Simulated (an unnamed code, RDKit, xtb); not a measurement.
# Solving BSi2H5Cl, step by step, part 2 of 2

Given the formula BSi2H5Cl (odd number of electrons) and nothing else, which arrangement of the atoms is the most stable in the gas at 298.15 K, and what are its properties?

xtb, the unnamed code and PySCF; isolated molecules.

### Step 10. Last filter: a higher level

Single points at CCSD(T)/def2-SVP + MP2/def2-TZVPP - MP2/def2-SVP on the refined geometries decide the order.

c313b, CCSD(T)/def2-SVP:

Input file input.yaml:

```yaml
crystal:
  periodic: [false, false, false]
  atoms:
    - symbol: B
      position_ang: [0.369104, -1.672869, 0.461463]
    - symbol: Cl
      position_ang: [-0.389965, -1.776509, 2.046086]
    - symbol: Si
      position_ang: [-2.512623, 0.518156, -0.408909]
    - symbol: Si
      position_ang: [-0.519701, -0.587484, -0.897595]
    - symbol: H
      position_ang: [-2.303056, 1.476306, 0.718915]
    - symbol: H
      position_ang: [-2.981934, 1.270046, -1.611635]
    - symbol: H
      position_ang: [-3.560005, -0.469304, -0.006642]
    - symbol: H
      position_ang: [0.041467, -0.433801, -2.272303]
    - symbol: H
      position_ang: [1.399084, -2.275144, 0.291042]
basis:
  gaussian:
    orbitals: def2-SVP
magnetization:
  spin_polarized: true
  initial_magnetization: 1
correlation:
  method: ccsd_t
  frozen_orbitals: {Cl: 5, H: 0, Si: 5, B: 1}
scf:
  omitted_lower_state_checks: [cluster_reference]
```

Started as:

```console
$ dft run input.yaml --threads 2 --pin off --max-ram 4350MiB --events-out events.jsonl --progress --plain --runs-dir runs
```

Output (excerpt; [...] marks lines left out):

```text
Warning: RAYON_NUM_THREADS=2 ignored (pool sized by the plan → 2); use --threads N
Functional definition: HF
  name "HF"
[...]
895 factors; integrals over basis functions are off by at most 1.2e-3 eV
[...]
mean field -28969.31076915 eV, -1064.6025346623 hartree, gradient 8.5e-6 eV, S^2 0.763583; 0 other end points of the search recorded, 0 dependent functions left out
16 core orbitals not correlated: weight in the atoms' cores, before any rotation towards them, 1.000 or more for the frozen orbitals, at most 0.000 for the correlated occupied ones
reference -28969.31076915 eV, -1064.6025346623 hartree; 12, 11 occupied and 65, 66 virtual orbitals, 895 factors
second order -10.87835525 eV of doubles, -0.00000000 eV of singles
cycle   1  -12.11636827 eV  change    -1.2e0 eV  update   9.3e-2
[...]
cycle  10  -12.61194907 eV  change    2.3e-5 eV  update   2.3e-5
perturbative correction -0.35980711 eV, -0.0132226675 hartree
Total energy: -28982.28252534 eV, -1065.0792379095 hartree
Checks for a lower state left out: cluster_reference
```

Wall time 9.9 s (2 threads of Intel Xeon Platinum 8259CL at 2.50GHz (Skylake/Cascade Lake), shared host); peak memory 0.56 GiB.

### Step 11. c313b at MP2/def2-TZVPP

Edit input.yaml of step 10 so:

```diff
@@ -23,3 +23,3 @@
   gaussian:
-    orbitals: def2-SVP
+    orbitals: def2-TZVPP
 magnetization:
@@ -28,5 +28,3 @@
 correlation:
-  method: ccsd_t
+  method: mp2
   frozen_orbitals: {Cl: 5, H: 0, Si: 5, B: 1}
-scf:
-  omitted_lower_state_checks: [cluster_reference]
```

Started as:

```console
$ dft run input.yaml --threads 2 --pin off --max-ram 4350MiB --events-out events.jsonl --progress --plain --runs-dir runs
```

Output (excerpt; [...] marks lines left out):

```text
Warning: RAYON_NUM_THREADS=2 ignored (pool sized by the plan → 2); use --threads N
[... 2 set-up lines as earlier in the session ...]
[...]
1310 factors; integrals over basis functions are off by at most 8.9e-4 eV
[...]
mean field -28979.82478636 eV, -1064.9889176680 hartree, gradient 1.3e-6 eV, S^2 0.765659; 0 other end points of the search recorded, 0 dependent functions left out
16 core orbitals not correlated: weight in the atoms' cores, before any rotation towards them, 1.000 or more for the frozen orbitals, at most 0.000 for the correlated occupied ones
reference -28979.82478636 eV, -1064.9889176680 hartree; 12, 11 occupied and 199, 200 virtual orbitals, 1310 factors
second order -14.12121514 eV of doubles, -0.00000000 eV of singles
Total energy: -28993.94600150 eV, -1065.5078627528 hartree
```

Run time: 7.8 s. Hardware: 2 threads of Intel Xeon Platinum 8259CL at 2.50GHz (Skylake/Cascade Lake), shared host; peak memory 0.6 GiB.

### Step 12. c313a at CCSD(T)/def2-SVP

Input file input.yaml:

```yaml
basis:
  gaussian:
    orbitals: def2-SVP
crystal:
  periodic: [false, false, false]
  atoms:
    - {symbol: B, position_ang: [-1.024597, -0.771631, -3.327577]}
    - {symbol: Cl, position_ang: [-1.934937, -1.719988, -4.489942]}
    - {symbol: Si, position_ang: [0.510973, -0.239350, 0.077776]}
    - {symbol: Si, position_ang: [-0.682372, -1.438215, -1.521655]}
    - {symbol: H, position_ang: [-0.337953, 0.032987, 1.278752]}
    - {symbol: H, position_ang: [0.938764, 1.056950, -0.529024]}
    - {symbol: H, position_ang: [1.719602, -1.001644, 0.519551]}
    - {symbol: H, position_ang: [-1.191864, -2.775360, -1.093360]}
    - {symbol: H, position_ang: [-0.616066, 0.307255, -3.680207]}
magnetization:
  spin_polarized: true
  initial_magnetization: 1
correlation:
  method: ccsd_t
  frozen_orbitals: {Cl: 5, H: 0, Si: 5, B: 1}
scf:
  omitted_lower_state_checks: [cluster_reference]
```

Started as:

```console
$ dft run input.yaml --threads 2 --pin off --max-ram 4350MiB --events-out events.jsonl --progress --plain --runs-dir runs
```

Output (excerpt; [...] marks lines left out):

```text
Warning: RAYON_NUM_THREADS=2 ignored (pool sized by the plan → 2); use --threads N
[... 2 set-up lines as earlier in the session ...]
[...]
897 factors; integrals over basis functions are off by at most 1.1e-3 eV
[...]
mean field -28969.29948866 eV, -1064.6021201117 hartree, gradient 9.9e-6 eV, S^2 0.763480; 0 other end points of the search recorded, 0 dependent functions left out
16 core orbitals not correlated: weight in the atoms' cores, before any rotation towards them, 1.000 or more for the frozen orbitals, at most 0.000 for the correlated occupied ones
reference -28969.29948866 eV, -1064.6021201117 hartree; 12, 11 occupied and 65, 66 virtual orbitals, 897 factors
second order -10.87140899 eV of doubles, -0.00000000 eV of singles
cycle   1  -12.11155656 eV  change    -1.2e0 eV  update   9.3e-2
[...]
cycle  10  -12.60654319 eV  change    2.7e-5 eV  update   2.5e-5
perturbative correction -0.35887322 eV, -0.0131883476 hartree
Total energy: -28982.26490507 eV, -1065.0785903764 hartree
Checks for a lower state left out: cluster_reference
```

Wall time 11 s (2 threads of Intel Xeon Platinum 8259CL at 2.50GHz (Skylake/Cascade Lake), shared host); peak memory 0.56 GiB.

### Step 13. Free energies and the winner

Energies in kcal/mol from c397b; G adds the thermal terms to the CCSD(T)/def2-SVP + MP2/def2-TZVPP - MP2/def2-SVP energy. The columns left of the relaxed level are at the tight-binding geometries.

```
label           SMILES     spin  GFN2-xTB  HF/STO-3G  r2SCAN-D4/def2-SVP  PBE0-D3(BJ)/def2-SVP  HF/def2-SVP  MP2/def2-SVP  CCSD(T)/def2-SVP + MP2/def2-TZVPP - MP2/def2-SVP    G  share at equilibrium     T1
c397b  B[Si]([SiH3])Cl  doublet       0.0        0.0                 0.0                   0.0          0.0           0.0                                               0.0  0.0                62.7 %  0.016
c313b   [SiH3][SiH]BCl  doublet      10.2        4.8                -1.6                  -1.6         -1.7          -4.0                                               1.6  0.6                21.9 %  0.016
c313a   [SiH3][SiH]BCl  doublet      11.4        4.9                -1.4                  -1.0         -1.5          -3.6                                               1.5  0.9                14.6 %  0.015
c590a   [SiH3]B[SiH]Cl  doublet       1.2       13.2                 1.9                   2.7          3.8           1.4                                               3.1  2.6                 0.8 %  0.015
```

Lowest found: c397b, `B[Si]([SiH3])Cl`, a doublet of point group Cs. Bond lengths: B1–Si3 1.922 Å, Cl2–Si3 2.071 Å, Si3–Si4 2.333 Å, B1–H5 1.205 Å, B1–H6 1.208 Å, Si4–H7 1.494 Å, Si4–H8 1.493 Å, Si4–H9 1.494 Å. Some angles: B1–Si3–Cl2 120.7°, B1–Si3–Si4 131.5°, Cl2–Si3–Si4 107.8°, Si3–B1–H5 120.9°, Si3–B1–H6 117.1°, Si3–Si4–H7 109.3°, Si3–Si4–H8 109.0°, Si3–Si4–H9 109.4°, H5–B1–H6 122.0°, H7–Si4–H8 110.0°.

```xyz
9

B    -1.3970   -0.1088    0.9784
Cl   -2.5332   -1.9330   -1.7476
Si   -1.5051   -0.3330   -0.9270
Si   -0.6394    0.9353   -2.6834
H    -1.9241   -0.8943    1.7253
H    -0.7812    0.8475    1.3855
H    -1.7605    1.4203   -3.5431
H     0.1117    2.0962   -2.1195
H     0.2739    0.0852   -3.5047
```

### Step 14. Density, orbitals and dipole (PBE0/def2-TZVPD)

Input file input.yaml:

```yaml
crystal:
  periodic: [false, false, false]
  atoms:
    - symbol: B
      position_ang: [-1.396983, -0.108759, 0.978427]
    - symbol: Cl
      position_ang: [-2.533245, -1.933007, -1.747555]
    - symbol: Si
      position_ang: [-1.505130, -0.332982, -0.926975]
    - symbol: Si
      position_ang: [-0.639400, 0.935296, -2.683369]
    - symbol: H
      position_ang: [-1.924106, -0.894347, 1.725337]
    - symbol: H
      position_ang: [-0.781224, 0.847473, 1.385519]
    - symbol: H
      position_ang: [-1.760545, 1.420303, -3.543060]
    - symbol: H
      position_ang: [0.111674, 2.096209, -2.119514]
    - symbol: H
      position_ang: [0.273871, 0.085205, -3.504688]
basis:
  gaussian:
    orbitals: def2-TZVPD
magnetization:
  spin_polarized: true
  initial_magnetization: 1
output: {forces: true, orbitals: {seedname: orbitals}}
hamiltonian:
  xc: {name: PBE0}
```

Started as:

```console
$ dft run input.yaml --threads 2 --pin off --max-ram 4350MiB --events-out events.jsonl --progress --plain --runs-dir runs
```

Output (excerpt; [...] marks lines left out):

```text
Warning: RAYON_NUM_THREADS=2 ignored (pool sized by the plan → 2); use --threads N
[... 2 set-up lines as earlier in the session ...]
[...]
1320 factors; their error is unknown
[...]
mean field -29024.45658037 eV, -1066.6291058453 hartree, gradient 2.2e-5 eV, S^2 0.755062; 0 other end points of the search recorded, 0 dependent functions left out
[...]
reference -29024.45662949 eV, -1066.6291076505 hartree; 28, 27 occupied and 186, 187 virtual orbitals, 1320 factors
[...]
Atom 4 at    -1.924106    -0.894347     1.725337 Å, force     0.133627     0.200952    -0.172634 eV/Å
Atom 5 at    -0.781224     0.847473     1.385519 Å, force    -0.151485    -0.235234    -0.101821 eV/Å
Atom 6 at    -1.760545     1.420303    -3.543060 Å, force     0.103862    -0.042086     0.078390 eV/Å
Atom 7 at     0.111674     2.096209    -2.119514 Å, force    -0.072125    -0.111270    -0.050312 eV/Å
Atom 8 at     0.273871     0.085205    -3.504688 Å, force    -0.082159     0.079712     0.075682 eV/Å
Dipole moment:     0.131503     0.195109    -0.199260 e Å
```

Run time: 12 s. Hardware: 2 threads of Intel Xeon Platinum 8259CL at 2.50GHz (Skylake/Cascade Lake), shared host; peak memory 0.75 GiB.

### Step 15. Frequencies after a tight-binding relaxation (GFN2-xTB)

Input file start.xyz:

```xyz
9
c397b
B     -1.396983    -0.108759     0.978427
Cl    -2.533245    -1.933007    -1.747555
Si    -1.505130    -0.332982    -0.926975
Si    -0.639400     0.935296    -2.683369
H     -1.924106    -0.894347     1.725337
H     -0.781224     0.847473     1.385519
H     -1.760545     1.420303    -3.543060
H      0.111674     2.096209    -2.119514
H      0.273871     0.085205    -3.504688
```

Started as:

```console
$ xtb start.xyz --gfn 2 --ohess tight --uhf 1
```

Output (excerpt; [...] marks lines left out):

```text
[...]
         ::                     SUMMARY                     ::
         :::::::::::::::::::::::::::::::::::::::::::::::::::::
         :: total energy             -11.779651727332 Eh    ::
         :: gradient norm              0.000199701876 Eh/a0 ::
         :: HOMO-LUMO gap              1.964004572604 eV    ::
         ::.................................................::
         :: SCC energy               -11.853770475836 Eh    ::
         :: -> isotropic ES            0.041595715586 Eh    ::
         :: -> anisotropic ES         -0.001193107216 Eh    ::
         :: -> anisotropic XC         -0.002812163697 Eh    ::
         :: -> dispersion             -0.006511367450 Eh    ::
         :: repulsion energy           0.074118748505 Eh    ::
         :: add. restraining           0.000000000000 Eh    ::
         :: total charge               0.000000000000 e     ::
         :::::::::::::::::::::::::::::::::::::::::::::::::::::
[...]
          | TOTAL ENERGY              -11.779651727571 Eh   |
          | TOTAL ENTHALPY            -11.725374851528 Eh   |
          | TOTAL FREE ENERGY         -11.766800264918 Eh   |
          | GRADIENT NORM               0.000199591175 Eh/α |
[...]
```

### Step 16. The cation at the same geometry (PBE0/def2-TZVPD)

Edit input.yaml of step 14 so:

```diff
@@ -22,9 +22,4 @@
 basis:
-  gaussian:
-    orbitals: def2-TZVPD
-magnetization:
-  spin_polarized: true
-  initial_magnetization: 1
-output: {forces: true, orbitals: {seedname: orbitals}}
-hamiltonian:
-  xc: {name: PBE0}
+  gaussian: {orbitals: def2-TZVPD}
+total_charge: 1
+hamiltonian: {xc: pbe0}
```

Started as:

```console
$ dft run input.yaml --threads 2 --pin off --max-ram 4350MiB --events-out events.jsonl --progress --plain --runs-dir runs
```

Output (excerpt; [...] marks lines left out):

```text
Warning: RAYON_NUM_THREADS=2 ignored (pool sized by the plan → 2); use --threads N
[... 2 set-up lines as earlier in the session ...]
[...]
1320 factors; their error is unknown
[...]
mean field -29016.23974874 eV, -1066.3271428526 hartree, gradient 7.4e-5 eV, S^2 0.000000; 0 other end points of the search recorded, 0 dependent functions left out
reference -29016.23979517 eV, -1066.3271445587 hartree; 27, 27 occupied and 187, 187 virtual orbitals, 1320 factors
Total energy: -29016.23979517 eV, -1066.3271445587 hartree
```

It took 4.8 s on 2 threads of Intel Xeon Platinum 8259CL at 2.50GHz (Skylake/Cascade Lake), shared host; peak memory 0.5 GiB.

Difference from the parent: 8.22 eV. Only this spin of the product was run; a higher spin can lie lower.

### Step 17. The anion at the same geometry (PBE0/def2-TZVPD)

Input file input.yaml:

```yaml
crystal:
  periodic: [false, false, false]
  atoms:
    - {symbol: B, position_ang: [-1.396983, -0.108759, 0.978427]}
    - {symbol: Cl, position_ang: [-2.533245, -1.933007, -1.747555]}
    - {symbol: Si, position_ang: [-1.505130, -0.332982, -0.926975]}
    - {symbol: Si, position_ang: [-0.639400, 0.935296, -2.683369]}
    - {symbol: H, position_ang: [-1.924106, -0.894347, 1.725337]}
    - {symbol: H, position_ang: [-0.781224, 0.847473, 1.385519]}
    - {symbol: H, position_ang: [-1.760545, 1.420303, -3.543060]}
    - {symbol: H, position_ang: [0.111674, 2.096209, -2.119514]}
    - {symbol: H, position_ang: [0.273871, 0.085205, -3.504688]}
basis:
  gaussian: {orbitals: def2-TZVPD}
total_charge: -1
magnetization: {spin_polarized: false, initial_magnetization: 0}
hamiltonian: {xc: {name: PBE0}}
scf: {lower_state_search: off}
```

Started as:

```console
$ dft run input.yaml --threads 2 --pin off --max-ram 4350MiB --events-out events.jsonl --progress --plain --runs-dir runs
```

Output (excerpt; [...] marks lines left out):

```text
Warning: RAYON_NUM_THREADS=2 ignored (pool sized by the plan → 2); use --threads N
[... 2 set-up lines as earlier in the session ...]
[...]
1320 factors; their error is unknown
[...]
mean field -29026.35293713 eV, -1066.6987956710 hartree, gradient 3.3e-6 eV, S^2 0.000000; 0 other end points of the search recorded, 0 dependent functions left out
reference -29026.35298918 eV, -1066.6987975838 hartree; 28, 28 occupied and 186, 186 virtual orbitals, 1320 factors
Total energy: -29026.35298918 eV, -1066.6987975838 hartree
Checks for a lower state left out: stability, starts, cluster_reference, orbital_swaps, neighbouring_geometries, increment
```

Run time: 3.6 s. Hardware: 2 threads of Intel Xeon Platinum 8259CL at 2.50GHz (Skylake/Cascade Lake), shared host; peak memory 0.5 GiB.

Parent less the species with the added electron: 1.90 eV.

### Step 18. The quartet at the same geometry (PBE0/def2-TZVPD)

Edit input.yaml of step 17 so:

```diff
@@ -14,5 +14,3 @@
   gaussian: {orbitals: def2-TZVPD}
-total_charge: -1
-magnetization: {spin_polarized: false, initial_magnetization: 0}
+magnetization: {spin_polarized: true, initial_magnetization: 3}
 hamiltonian: {xc: {name: PBE0}}
-scf: {lower_state_search: off}
```

Started as:

```console
$ dft run input.yaml --threads 2 --pin off --max-ram 4350MiB --events-out events.jsonl --progress --plain --runs-dir runs
```

Output (excerpt; [...] marks lines left out):

```text
Warning: RAYON_NUM_THREADS=2 ignored (pool sized by the plan → 2); use --threads N
[... 2 set-up lines as earlier in the session ...]
[...]
1320 factors; their error is unknown
[...]
mean field -29019.96906018 eV, -1066.4641925199 hartree, gradient 4.2e-5 eV, S^2 3.759888; 4 other end points of the search recorded, 0 dependent functions left out
reference -29019.96911051 eV, -1066.4641943696 hartree; 29, 26 occupied and 185, 188 virtual orbitals, 1320 factors
Total energy: -29019.96911051 eV, -1066.4641943696 hartree
```

Wall time 15 s (2 threads of Intel Xeon Platinum 8259CL at 2.50GHz (Skylake/Cascade Lake), shared host); peak memory 0.76 GiB.

It lies 4.49 eV above the doublet.

### Step 19. Summary of results

This closing draws on all 2 parts.

```
                                                       quantity                                                                                value
                                         lowest structure found                                                         B[Si]([SiH3])Cl, doublet, Cs
                                                  next finalist                                    [SiH3][SiH]BCl, doublet, 0.6 kcal/mol higher in G
                      share at equilibrium, among the finalists                                                                               62.7 %
                                                         funnel  61 starts, 33 minima at GFN2-xTB, 15 screening runs, 1 rescued, 6 relaxed, 4 ranked
harmonic wavenumbers, lowest and highest (PBE0-D3(BJ)/def2-SVP)                                                                     84 and 2704 cm⁻¹
                            rotational constants, same geometry                                                         0.1262, 0.0751, 0.04788 cm⁻¹
                                dipole moment (PBE0/def2-TZVPD)                                                                               1.48 D
           HOMO energy (highest over α and β) (PBE0/def2-TZVPD)                                                                             -6.39 eV
            LUMO energy (lowest over α and β) (PBE0/def2-TZVPD)                                                                             -3.49 eV
             vertical ionisation energy (to the singlet cation)                                                                              8.22 eV
                                     vertical electron affinity                                                                              1.90 eV
                                  vertical quartet less doublet                                                                             +4.49 eV
```

What this shows: The lowest structure found is `B[Si]([SiH3])Cl`. Its margin of 0.6 kcal/mol is inside the likely error of CCSD(T)/def2-SVP + MP2/def2-TZVPP - MP2/def2-SVP with harmonic terms (about 1.5 kcal/mol), so the order of the first two is not settled. HF/STO-3G already puts its bonding pattern lowest among the structures in one piece; GFN2-xTB favours the doublet [SiH2]B[SiH2]Cl (c752c, not a finalist); r2SCAN-D4/def2-SVP, PBE0-D3(BJ)/def2-SVP, HF/def2-SVP and MP2/def2-SVP favour the doublet [SiH3][SiH]BCl. 13 minima inside the window were never screened. Lowest found is not proven lowest: the search is finite, and each finalist counts with one conformer. Patterns outside the rules of the enumeration were met only by chance.
